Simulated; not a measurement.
# Li started on a Ga site and Li started on a Ga site in perovskite LaGaO3, 40 atoms, charge 0, part 2 of 3

unnamed code, PAW.

### 3 HSE06 on the final geometry

in.yaml reads:

```yaml
crystal:
  lattice:
    - [7.729308, 0.000000, 0.000000]
    - [0.000000, 7.729308, 0.000000]
    - [0.000000, 0.000000, 7.729308]
  atoms:
    - { symbol: La, position: [0.000632, 0.984379, 0.995670] }
    - { symbol: La, position: [0.016609, 0.016486, 0.495410] }
    - { symbol: La, position: [0.993678, 0.493462, 0.997528] }
    - { symbol: La, position: [0.024500, 0.508070, 0.498289] }
    - { symbol: La, position: [0.477490, 0.991716, 0.001309] }
    - { symbol: La, position: [0.508295, 0.006303, 0.502091] }
    - { symbol: La, position: [0.485376, 0.483304, 0.004196] }
    - { symbol: La, position: [0.501377, 0.515390, 0.503939] }
    - { symbol: Li, position: [0.250988, 0.249884, 0.249797] }
    - { symbol: Li, position: [0.250996, 0.749887, 0.749792] }
    - { symbol: Ga, position: [0.250994, 0.249892, 0.749797] }
    - { symbol: Ga, position: [0.250998, 0.749891, 0.249804] }
    - { symbol: Ga, position: [0.750986, 0.249888, 0.249798] }
    - { symbol: Ga, position: [0.750994, 0.249890, 0.749801] }
    - { symbol: Ga, position: [0.750992, 0.749888, 0.249808] }
    - { symbol: Ga, position: [0.750995, 0.749885, 0.749815] }
    - { symbol: O, position: [0.219696, 0.288990, 0.994186] }
    - { symbol: O, position: [0.282281, 0.210765, 0.505401] }
    - { symbol: O, position: [0.291248, 0.719646, 0.005940] }
    - { symbol: O, position: [0.210734, 0.780155, 0.493665] }
    - { symbol: O, position: [0.800803, 0.217141, 0.998866] }
    - { symbol: O, position: [0.701186, 0.282623, 0.500735] }
    - { symbol: O, position: [0.716635, 0.798424, 0.000873] }
    - { symbol: O, position: [0.785346, 0.701357, 0.498743] }
    - { symbol: O, position: [0.995810, 0.273550, 0.292164] }
    - { symbol: O, position: [0.997902, 0.275275, 0.705259] }
    - { symbol: O, position: [0.996621, 0.725959, 0.205726] }
    - { symbol: O, position: [0.992775, 0.729072, 0.793890] }
    - { symbol: O, position: [0.506167, 0.226237, 0.207408] }
    - { symbol: O, position: [0.504082, 0.224502, 0.794328] }
    - { symbol: O, position: [0.505364, 0.773805, 0.293882] }
    - { symbol: O, position: [0.509214, 0.770674, 0.705724] }
    - { symbol: O, position: [0.227964, 0.993621, 0.210563] }
    - { symbol: O, position: [0.228557, 0.004195, 0.785771] }
    - { symbol: O, position: [0.274027, 0.506155, 0.289027] }
    - { symbol: O, position: [0.273436, 0.495580, 0.713805] }
    - { symbol: O, position: [0.775097, 0.999306, 0.295290] }
    - { symbol: O, position: [0.776348, 0.002495, 0.702752] }
    - { symbol: O, position: [0.726886, 0.500470, 0.204322] }
    - { symbol: O, position: [0.725646, 0.497272, 0.796857] }
  symmetry: { detect: false }
kpoints:
  mp_grid: { grid: [1, 1, 1], shift: [0.25, 0.25, 0.25] }
hamiltonian:
  xc: hse06
scf:
  occupations: { method: fermi_dirac, width: 0.01 }
output:
  forces: true
  eigenvalues: true
  populations: true
  eigenstates: { kpoints: [[0.25, 0.25, 0.25]], e_range: [-6.0, 6.0], localisation: true }
```

On the command line:

```
> dft run in.yaml --threads 8 --pin off --max-ram 13300MiB --runs-dir r --events-out ev --progress --plain
```

Output:

```text
La: projections on atomic orbitals take those of the free atom [Kr 4d10] 4f0 5s2 5p6 5d1 6s2, of charge +0.00 (hamiltonian.pseudopotentials.projection_atoms); the dataset's partial waves leave at most 1.9e-5 of an orbital's norm unspanned inside its sphere
Pseudopotentials: kind: paw
Functional definition: HSE06
  parameter a = 0.25
  parameter omega = 0.11/bohr
  exchange = pbe_x - a*pbe_x_sr(omega) + a*exact_x_sr(omega)
  correlation = pbe_c
Crystal: 40 atoms, lattice volume = 461.766 Å³
Basis set: ecut = 420 eV, 9045 PW (Γ), exchange–correlation on 108×108×108 points (8 copies of the dense FFT grid, shifted against one another)
Bands: 198, of which v1, the nominal top of the filled ones, is band 158 counted from 1 (157 counted from 0)
Symmetry: 1 space group operations
k-points: 1
Non-local potential: La, projectors of the file, l = 0: 3, l = 1: 2, l = 2: 2, l = 3: 3
Non-local potential: Li, projectors of the file, l = 0: 3, l = 1: 2, l = 2: 1
Non-local potential: Ga, projectors of the file, l = 0: 2, l = 1: 2, l = 2: 3, l = 3: 1
Non-local potential: O, projectors of the file, l = 0: 2, l = 1: 2, l = 2: 1
PAW form: soft (Blöchl's): semilocal exchange-correlation on the pseudo side does not see the compensation charge
PAW frozen core: La, regenerated for the run's functional, and the local potential with it (the file was generated under x = pbe(κ = 0.804, μ = 0.2195149727645171), c = pbe(β = 0.06672455060314922))
PAW frozen core: Ga, regenerated for the run's functional, and the local potential with it (the file was generated under x = pbe(κ = 0.804, μ = 0.2195149727645171), c = pbe(β = 0.06672455060314922))
PAW frozen core: O, regenerated for the run's functional, and the local potential with it (the file was generated under x = pbe(κ = 0.804, μ = 0.2195149727645171), c = pbe(β = 0.06672455060314922))
PAW one-centre angular grid: La, 590 points (default); XC on 64 Gauss nodes
PAW one-centre angular grid: Li, 110 points (default); XC on 96 Gauss nodes
PAW one-centre angular grid: Ga, 590 points (default); XC on 64 Gauss nodes
PAW one-centre angular grid: O, 110 points (default); XC on 96 Gauss nodes
Initial density: superposition of atomic densities (neutral atoms: chi_scale 0, normalization atom), corrected by the library's trained network
Initial wavefunctions: pseudopotential atomic-orbital guess
Functional: x = pbe(κ = 0.804, μ = 0.2195149727645171), c = pbe(β = 0.06672455060314922), warm-up for x = pbe(κ = 0.804, μ = 0.2195149727645171) + 0.25 (exact − pbe) at short range (hse, ω = 0.20786987370883472 Å⁻¹), c = pbe(β = 0.06672455060314922); HSE06 as pw.x's `hse` composes it (authors' and Libxc's form: `xc: wpbeh`)
SCF iter   1: F=—  HF=-86766.230860 eV  |F-HF|=—  |Δ(HF+E_count)|=         —  Δρ=1.98e-2  dr2=2.76e0  ethr=1.77e-3  ⟨swp⟩=5.0  Hψ=891  notcnv=0
preconditioner: auto → none  [insulator: Δε(μ)=0.176 eV  Ē_g=14.246 eV  σ=0.010 eV  W_gap=1.00  n_scr=122 (ndim 8)  ℏωp=30.5 eV  f_vac=0.000  D(μ)=0.06/eV (n_scr^D=0)]
SCF iter   2: F=—  HF=-86765.972179 eV  |F-HF|=—  |Δ(HF+E_count)|=   2.59e-1  Δρ=1.21e-2  dr2=8.16e-1  ethr=8.72e-4  ⟨swp⟩=4.0  Hψ=441  notcnv=0
iter 3 solved again at ethr=2.30e-5 eV; its pass at ethr=2.58e-4 eV (dr2=7.27e-2 eV) is discarded
SCF iter   3: F=—  HF=-86765.911365 eV  |F-HF|=—  |Δ(HF+E_count)|=   6.08e-2  Δρ=4.99e-3  dr2=7.23e-2  ethr=2.30e-5  ⟨swp⟩=4.0  Hψ=925  notcnv=0  defer=38
SCF iter   4: F=—  HF=-86765.903298 eV  |F-HF|=—  |Δ(HF+E_count)|=   8.07e-3  Δρ=1.81e-3  dr2=1.67e-2  ethr=2.29e-5  ⟨swp⟩=4.0  Hψ=475  notcnv=0  defer=38
SCF iter   5: F=—  HF=-86765.901854 eV  |F-HF|=—  |Δ(HF+E_count)|=   1.44e-3  Δρ=8.01e-4  dr2=4.86e-3  ethr=5.28e-6  ⟨swp⟩=4.0  Hψ=489  notcnv=0  defer=38
SCF iter   6: F=—  HF=-86765.901554 eV  |F-HF|=—  |Δ(HF+E_count)|=   3.00e-4  Δρ=1.58e-4  dr2=1.29e-4  ethr=1.54e-6  ⟨swp⟩=4.0  Hψ=483  notcnv=0  defer=38
SCF iter   7: F=—  HF=-86765.901579 eV  |F-HF|=—  |Δ(HF+E_count)|=   2.41e-5  Δρ=8.08e-5  dr2=3.05e-5  ethr=4.09e-8  ⟨swp⟩=9.0  Hψ=719  notcnv=0
SCF iter   8: F=—  HF=-86765.901577 eV  |F-HF|=—  |Δ(HF+E_count)|=   1.95e-6  Δρ=3.10e-5  dr2=4.30e-6  ethr=9.66e-9  ⟨swp⟩=3.0  Hψ=363  notcnv=0
SCF iter   9: F=-86765.901576 eV  HF=-86765.901577 eV  |F-HF|=5.96e-7  |Δ(HF+E_count)|=   4.58e-7  Δρ=1.13e-5  dr2=7.09e-7  ethr=1.36e-9  ⟨swp⟩=4.0  Hψ=494  notcnv=0
SCF 1 stopped early in 9 iterations: F = -86765.901576 eV  dr2 = 7.09e-7
Initial density: handed on by an earlier stage of this run
Initial wavefunctions: those handed on with the density
Functional: x = pbe(κ = 0.804, μ = 0.2195149727645171) + 0.25 (exact − pbe) at short range (hse, ω = 0.20786987370883472 Å⁻¹), c = pbe(β = 0.06672455060314922); HSE06 as pw.x's `hse` composes it (authors' and Libxc's form: `xc: wpbeh`)
Exchange kernel: α = 0.2500, screened, ω = 0.2079 Å⁻¹, Wigner–Seitz truncation, v(0) = 756.4176 eV·Å³, q-mesh 1×1×1, nearest image of the exchange supercell L = 7.73 Å, pair-density grid 40×40×40, without the augmentation charges, whose exchange is taken in its separable form (sized by the pseudopotential files, 54×54×54 at the most)
Frozen-core exchange: fock
SCF iter   1: F=—  HF=-86799.515662 eV  |F-HF|=—  |Δ(HF+E_count)|=         —  Δρ=1.31e-2  dr2=8.01e-1  ethr=2.24e-9  ⟨swp⟩=19.0  Hψ=1910  notcnv=0
preconditioner: auto → none  [insulator: Δε(μ)=0.487 eV  Ē_g=17.334 eV  σ=0.010 eV  W_gap=1.00  n_scr=122 (ndim 8)  ℏωp=29.7 eV  f_vac=0.000  D(μ)=0.00/eV (n_scr^D=0)]
SCF iter   2: F=—  HF=-86799.426041 eV  |F-HF|=—  |Δ(HF+E_count)|=   8.96e-2  Δρ=8.20e-3  dr2=3.87e-1  ethr=2.24e-9  ⟨swp⟩=9.0  Hψ=1443  notcnv=0  defer=38
SCF iter   3: F=—  HF=-86799.575577 eV  |F-HF|=—  |Δ(HF+E_count)|=   1.50e-1  Δρ=1.15e-2  dr2=1.34e0  ethr=2.24e-9  ⟨swp⟩=10.0  Hψ=1462  notcnv=0  defer=36  recentre
SCF iter   4: F=—  HF=-86799.400957 eV  |F-HF|=—  |Δ(HF+E_count)|=   1.75e-1  Δρ=3.32e-3  dr2=2.18e-2  ethr=2.24e-9  ⟨swp⟩=11.0  Hψ=1382  notcnv=0
SCF iter   5: F=—  HF=-86799.401684 eV  |F-HF|=—  |Δ(HF+E_count)|=   7.27e-4  Δρ=2.38e-3  dr2=4.57e-2  ethr=2.24e-9  ⟨swp⟩=8.0  Hψ=1163  notcnv=0  defer=36
SCF iter   6: F=—  HF=-86799.397961 eV  |F-HF|=—  |Δ(HF+E_count)|=   3.72e-3  Δρ=1.52e-3  dr2=2.12e-2  ethr=2.24e-9  ⟨swp⟩=13.0  Hψ=1192  notcnv=0
SCF iter   7: F=—  HF=-86799.396398 eV  |F-HF|=—  |Δ(HF+E_count)|=   1.56e-3  Δρ=5.56e-4  dr2=7.90e-4  ethr=2.24e-9  ⟨swp⟩=7.0  Hψ=959  notcnv=0
SCF iter   8: F=—  HF=-86799.396315 eV  |F-HF|=—  |Δ(HF+E_count)|=   8.38e-5  Δρ=2.49e-4  dr2=1.72e-4  ethr=2.24e-9  ⟨swp⟩=6.0  Hψ=926  notcnv=0  defer=32
hybrid outer 1: dexx = +2.776e-1 eV, tail = 1.06e-3 eV
[... from here the SCF cycle lines were not kept, up to the last twenty ...]
preconditioner: auto → none  [insulator: Δε(μ)=0.490 eV  Ē_g=16.738 eV  σ=0.010 eV  W_gap=1.00  n_scr=122 (ndim 8)  ℏωp=29.7 eV  f_vac=0.000  D(μ)=0.00/eV (n_scr^D=0)]
SCF iter   9: F=—  HF=-86799.384605 eV  |F-HF|=—  |Δ(HF+E_count)|=   1.53e-7  Δρ=1.12e-5  dr2=5.81e-7  ethr=2.16e-10  ⟨swp⟩=10.0  Hψ=624  notcnv=0
SCF iter  10: F=—  HF=-86799.384606 eV  |F-HF|=—  |Δ(HF+E_count)|=   4.90e-8  Δρ=6.43e-6  dr2=1.24e-7  ethr=1.50e-10  ⟨swp⟩=4.0  Hψ=449  notcnv=0  defer=23
SCF iter  11: F=—  HF=-86799.384606 eV  |F-HF|=—  |Δ(HF+E_count)|=   1.43e-8  Δρ=4.16e-6  dr2=6.17e-8  ethr=3.19e-11  ⟨swp⟩=6.0  Hψ=579  notcnv=0  defer=22
SCF iter  12: F=—  HF=-86799.384606 eV  |F-HF|=—  |Δ(HF+E_count)|=   7.76e-9  Δρ=2.97e-6  dr2=6.04e-8  ethr=1.59e-11  ⟨swp⟩=6.0  Hψ=542  notcnv=0  defer=22
SCF iter  13: F=—  HF=-86799.384606 eV  |F-HF|=—  |Δ(HF+E_count)|=   1.14e-9  Δρ=1.65e-6  dr2=8.91e-9  ethr=1.59e-11  ⟨swp⟩=4.0  Hψ=438  notcnv=0  defer=23
SCF iter  14: F=—  HF=-86799.384606 eV  |F-HF|=—  |Δ(HF+E_count)|=   2.27e-9  Δρ=1.18e-6  dr2=7.67e-9  ethr=3.75e-12 (applied; sched 2.20e-12)  ⟨swp⟩=4.0  Hψ=483  notcnv=0  defer=23
SCF iter  15: F=-86799.384606 eV  HF=-86799.384606 eV  |F-HF|=4.35e-9  |Δ(HF+E_count)|=  3.78e-10  Δρ=9.45e-7  dr2=5.94e-9  ethr=3.34e-12 (applied; sched 1.98e-12)  ⟨swp⟩=4.0  Hψ=431  notcnv=0  defer=23
SCF 3 converged in 15 iterations: F = -86799.384606 eV  dr2 = 5.94e-9
  Residual-converged pass: ⟨swp⟩=3.0  Hψ=440  notcnv=0  max |occ|·‖R‖ = 9.9e-7 eV (tolerance 1.2e-6 eV)  dr2=6.47e-9  dr2_onsite=1.68e-10  max |Δocc| = 7.2e-20
hybrid outer 2: dexx = +1.881e-4 eV, tail = 8.41e-7 eV, Δε = 4.05e-3 eV (about 2.29e-4 eV left of the loop's levels), ΔF = 9.71e-3 eV/Å (tail 1.70e-3)
SCF iter   1: F=—  HF=-86799.384608 eV  |F-HF|=—  |Δ(HF+E_count)|=         —  Δρ=5.85e-6  dr2=2.77e-7  ethr=1.30e-9  ⟨swp⟩=14.0  Hψ=693  notcnv=0
preconditioner: auto → none  [insulator: Δε(μ)=0.490 eV  Ē_g=16.739 eV  σ=0.010 eV  W_gap=1.00  n_scr=122 (ndim 8)  ℏωp=29.7 eV  f_vac=0.000  D(μ)=0.00/eV (n_scr^D=0)]
SCF iter   2: F=—  HF=-86799.384608 eV  |F-HF|=—  |Δ(HF+E_count)|=   3.42e-7  Δρ=9.35e-6  dr2=6.78e-7  ethr=3.54e-11  ⟨swp⟩=10.0  Hψ=655  notcnv=0
SCF iter   3: F=—  HF=-86799.384608 eV  |F-HF|=—  |Δ(HF+E_count)|=   2.41e-7  Δρ=1.57e-5  dr2=2.58e-6  ethr=3.54e-11  ⟨swp⟩=9.0  Hψ=663  notcnv=0  recentre
SCF iter   4: F=—  HF=-86799.384609 eV  |F-HF|=—  |Δ(HF+E_count)|=   1.47e-7  Δρ=6.59e-6  dr2=2.05e-7  ethr=3.54e-11  ⟨swp⟩=10.0  Hψ=684  notcnv=0
SCF iter   5: F=—  HF=-86799.384609 eV  |F-HF|=—  |Δ(HF+E_count)|=   1.74e-8  Δρ=4.44e-6  dr2=8.11e-8  ethr=3.54e-11  ⟨swp⟩=4.0  Hψ=460  notcnv=0  defer=17
SCF iter   6: F=—  HF=-86799.384609 eV  |F-HF|=—  |Δ(HF+E_count)|=   6.21e-9  Δρ=2.24e-6  dr2=2.04e-8  ethr=2.21e-11  ⟨swp⟩=4.0  Hψ=417  notcnv=0  defer=18
SCF iter   7: F=-86799.384609 eV  HF=-86799.384609 eV  |F-HF|=1.83e-9  |Δ(HF+E_count)|=  7.13e-10  Δρ=1.06e-6  dr2=3.18e-9  ethr=5.58e-12  ⟨swp⟩=4.0  Hψ=450  notcnv=0  defer=18
SCF 4 converged in 7 iterations: F = -86799.384609 eV  dr2 = 3.18e-9
  Residual-converged pass: ⟨swp⟩=3.0  Hψ=500  notcnv=0  max |occ|·‖R‖ = 6.5e-7 eV (tolerance 1.2e-6 eV)  dr2=3.19e-9  dr2_onsite=2.22e-10  max |Δocc| = 7.2e-20
hybrid outer 3: dexx = +3.698e-6 eV, tail = 4.63e-8 eV, Δε = 1.29e-4 eV (about 2.91e-5 eV left of the loop's levels), ΔF = 4.70e-4 eV/Å (tail 4.18e-4)
WARN: the filled states extend beyond the cell (their overlap across the Brillouin zone is 0.014, against 0 in a metal and nearly 1 for localised states). With one k-point a hybrid's gap, moments and forces can then be wrong. Use a denser k-mesh, or a larger cell for a defect
NSCF: frozen V_eff on 1 k-points
hybrid SCF converged: 3 outer / 32 inner (+9 warm-up), last move |dexx| = 3.70e-6 eV, tail = 4.63e-8 eV
Stability not checked: this state was not tested for a lower state beside it, because the functional holds exact exchange (a hybrid, or Hartree-Fock), whose exchange loop this test does not read (fock_operator; see scf.lower_state_search)
Free energy (F): -86799.384609 eV
Harris-Foulkes:  -86799.384609 eV  (|F-HF|=1.83e-9)
Internal energy: -86799.384609 eV  (E = F + TS)
E sigma→0 (E₀):  -86799.384609 eV
Fermi energy:    9.702816 eV
--- Per-component energies (eV) ---
  E_band       = -364.431164
  E_kinetic    = 6539.185913
  E_local      = -20802.444743  (includes V_loc(G=0)·N_el)
  E_nonlocal   = 4428.237007
  E_hartree    = 8970.684034
  E_xc         = -2684.679340
  E_vxc        = -3064.630529  (∫ρ·V_xc dr)
  E_exx        = -957.096115  (= α·E_x^exact, valence–valence)
  E_paw        = -58898.585092  (= ΣΔE_a)
  E_vpaw       = -3492.010761  (= ΣTr[D̂ρ^β])
  E_aug_tail   = 0.057483  (compensation charges beyond the density's cutoff)
  E_ewald      = -23393.416905
  E_core_change = -1.326859  (= ΣΔE_core)
  E_smearing   = -0.000000  (= −TS)
  E_closure    = 0.000009  (closes the sum)
  Σ components = -86799.384609   (vs F -86799.384609, Δ=-1.46e-11)
--- Forces (eV/Å), atoms counted from 1 ---
  atom   1  La    -0.14091833    -0.02163436    -0.00905871
  atom   2  La    -0.13497154     0.02118509    -0.01113072
  atom   3  La    -0.13819653     0.03488589     0.02720201
  atom   4  La    -0.12561455     0.00839990    -0.01859137
  atom   5  La     0.12593688    -0.00843376     0.01850517
  atom   6  La     0.13931568    -0.03547528    -0.02734778
  atom   7  La     0.13389975    -0.02153857     0.01082539
  atom   8  La     0.13960901     0.02176501     0.00831650
  atom   9  Li     0.00013177     0.00018134    -0.00012018
  atom  10  Li    -0.00015448    -0.00007255     0.00019822
  atom  11  Ga    -0.00024113    -0.00021000    -0.00020065
  atom  12  Ga    -0.00035437    -0.00028531     0.00027012
  atom  13  Ga     0.00035129    -0.00054192     0.00005063
  atom  14  Ga     0.00020025    -0.00082502     0.00016764
  atom  15  Ga     0.00023185     0.00041441    -0.00025542
  atom  16  Ga     0.00018661     0.00027537    -0.00063378
  atom  17  O      0.01691645    -0.05040500    -0.15179423
  atom  18  O     -0.01676461     0.05128911     0.15226996
  atom  19  O     -0.01496211     0.05828608     0.11213346
  atom  20  O      0.01549076    -0.05915571    -0.11285780
  atom  21  O     -0.05985799    -0.03393374     0.02649623
  atom  22  O      0.05960107     0.03412451    -0.02684233
  atom  23  O      0.01345507     0.01583321    -0.05351526
  atom  24  O     -0.01325192    -0.01637067     0.05323946
  atom  25  O     -0.09161548    -0.00416617    -0.06798784
  atom  26  O      0.03809094    -0.01577253     0.06806356
  atom  27  O      0.03659066     0.02733006     0.05660400
  atom  28  O     -0.09009755     0.05963276    -0.06690551
  atom  29  O      0.09212644     0.00412532     0.06892281
  atom  30  O     -0.03770096     0.01593465    -0.06793280
  atom  31  O     -0.03652383    -0.02676701    -0.05623366
  atom  32  O      0.09009587    -0.05872378     0.06695206
  atom  33  O      0.01140014    -0.12947870     0.07493240
  atom  34  O      0.02836466     0.09266579    -0.10812685
  atom  35  O     -0.01135230     0.12976930    -0.07439181
  atom  36  O     -0.02834095    -0.09272570     0.10858715
  atom  37  O      0.00020181     0.03233179    -0.05158281
  atom  38  O      0.00542437    -0.01838489     0.05748956
  atom  39  O     -0.00069161    -0.03224031     0.05139897
  atom  40  O     -0.00606745     0.01871080    -0.05710579
  max |Σ_I F_I| component: 5.63e-5 eV/Å
--- Band table (eV) ---
  k-point 0: bands = ["-34.9518", "-34.9517", "-22.0780", "-22.0378", "-22.0106", "-21.9851", "-21.9663", "-21.9557", "-21.9162", "-21.8904", "-10.1548", "-10.0406", "-9.8066", "-9.7714", "-9.6403", "-9.4362", "-9.3040", "-9.2245", "-9.1915", "-9.1271", "-9.0297", "-8.9652", "-8.8012", "-8.7802", "-8.7333", "-8.6950", "-8.6739", "-8.6048", "-8.5586", "-8.5048", "-8.4711", "-8.4327", "-8.4174", "-8.3129", "-5.2108", "-5.1586", "-5.0323", "-5.0058", "-4.9899", "-4.9791", "-4.9542", "-4.9321", "-4.9144", "-4.8986", "-4.8909", "-4.8443", "-4.8198", "-4.7848", "-4.7781", "-4.7683", "-4.7512", "-4.7357", "-4.7229", "-4.7150", "-4.6903", "-4.6667", "-4.6200", "-4.5940", "-4.5764", "-4.5671", "-4.5434", "-4.5183", "-4.4841", "-4.4574", "-4.4113", "-4.3908", "-4.3551", "-4.3315", "-4.3180", "-4.2976", "-4.2544", "-4.2455", "-4.1165", "-4.0655", "-4.0267", "-3.9604", "-3.9311", "-3.9109", "-3.8630", "-3.8496", "-3.8114", "-3.7451", "-3.6694", "-3.6143", "-3.5622", "-3.4845", "-3.3880", "-3.3147", "2.4765", "3.2415", "3.6917", "3.7605", "4.0193", "4.2812", "5.3256", "5.3800", "5.5194", "5.5730", "5.7064", "5.7498", "6.0395", "6.1159", "6.1898", "6.1999", "6.2691", "6.3718", "6.4468", "6.6006", "6.8401", "6.9791", "7.0159", "7.0509", "7.0842", "7.1392", "7.2160", "7.3352", "7.3679", "7.4025", "7.5478", "7.6651", "7.6956", "7.7035", "7.7772", "7.8377", "7.8794", "7.9062", "7.9739", "8.0439", "8.0643", "8.0799", "8.2178", "8.2859", "8.3336", "8.3667", "8.4112", "8.4639", "8.4745", "8.5506", "8.6266", "8.6571", "8.6995", "8.7574", "8.8690", "8.9199", "8.9295", "8.9897", "9.0217", "9.0511", "9.0706", "9.1085", "9.1402", "9.1853", "9.2208", "9.2566", "9.3228", "9.3633", "9.4124", "9.4577", "9.9478", "10.0368", "16.3354", "16.6350", "16.9467", "17.0217", "17.1219", "17.1949", "17.2406", "17.2661", "17.3051", "17.3254", "17.4337", "17.4464", "17.4622", "17.5525", "17.5839", "17.6246", "17.6400", "17.6617", "17.6632", "17.6756", "17.6839", "17.7153", "17.7221", "17.7393", "17.7625", "17.7656", "17.7861", "17.7893", "17.8038", "17.8093", "17.8278", "17.8424", "17.8519", "17.8581", "17.8787", "17.8905", "17.8955", "17.9233"]
--- Löwdin populations: 40 sites ---
  site symbol       q [e]
     0     La      9.8349
     1     La      9.8389
     2     La      9.8294
     3     La      9.8428
     4     La      9.8429
     5     La      9.8294
     6     La      9.8388
     7     La      9.8349
     8     Li      2.2601
     9     Li      2.2589
    10     Ga     12.0726
    11     Ga     12.0747
    12     Ga     12.0576
    13     Ga     12.0499
    14     Ga     12.0490
    15     Ga     12.0601
    16      O      6.6134
    17      O      6.6133
    18      O      6.6190
    19      O      6.6190
    20      O      6.6253
    21      O      6.6253
    22      O      6.6303
    23      O      6.6303
    24      O      6.6397
    25      O      6.6530
    26      O      6.6546
    27      O      6.6376
    28      O      6.6397
    29      O      6.6530
    30      O      6.6546
    31      O      6.6376
    32      O      6.6298
    33      O      6.6371
    34      O      6.6298
    35      O      6.6372
    36      O      6.6677
    37      O      6.6640
    38      O      6.6677
    39      O      6.6640
  spilling = 0.003424 (of n_electrons = 316.000000)
```

It took 2.4 min on 8 threads of Intel Xeon Platinum 8259CL at 2.50GHz, shared host; peak memory 2.2 GiB.

The program warns that the k points sampled are too few to trust the gap.

At the single k point (¼, ¼, ¼) the filled levels end at 9.458 eV and the empty ones begin at 9.948 eV, a spacing of 0.49 eV.

The states next to the gap (eigenstates.tsv), from the top filled level:

| level (eV) | spin | filling | atoms sharing it | main element | its share | largest atom |
| --- | --- | --- | --- | --- | --- | --- |
| -0.24 | both | 2.00 | 21.5 | O | 0.91 | – |
| -0.20 | both | 2.00 | 25.0 | O | 0.91 | – |
| -0.13 | both | 2.00 | 23.2 | O | 0.92 | – |
| -0.09 | both | 2.00 | 23.5 | O | 0.92 | – |
| -0.05 | both | 2.00 | 26.2 | O | 0.92 | – |
| 0.00 | both | 2.00 | 23.4 | O | 0.92 | – |
| 0.49 | both | 0.00 | 22.8 | O | 0.92 | – |
| 0.58 | both | 0.00 | 18.5 | O | 0.92 | – |

On these atoms HSE06 leaves forces up to 0.16 eV/Å (on O18), as they were relaxed at another level of theory (and may have been on other k points).

[end of part 2 of 3]
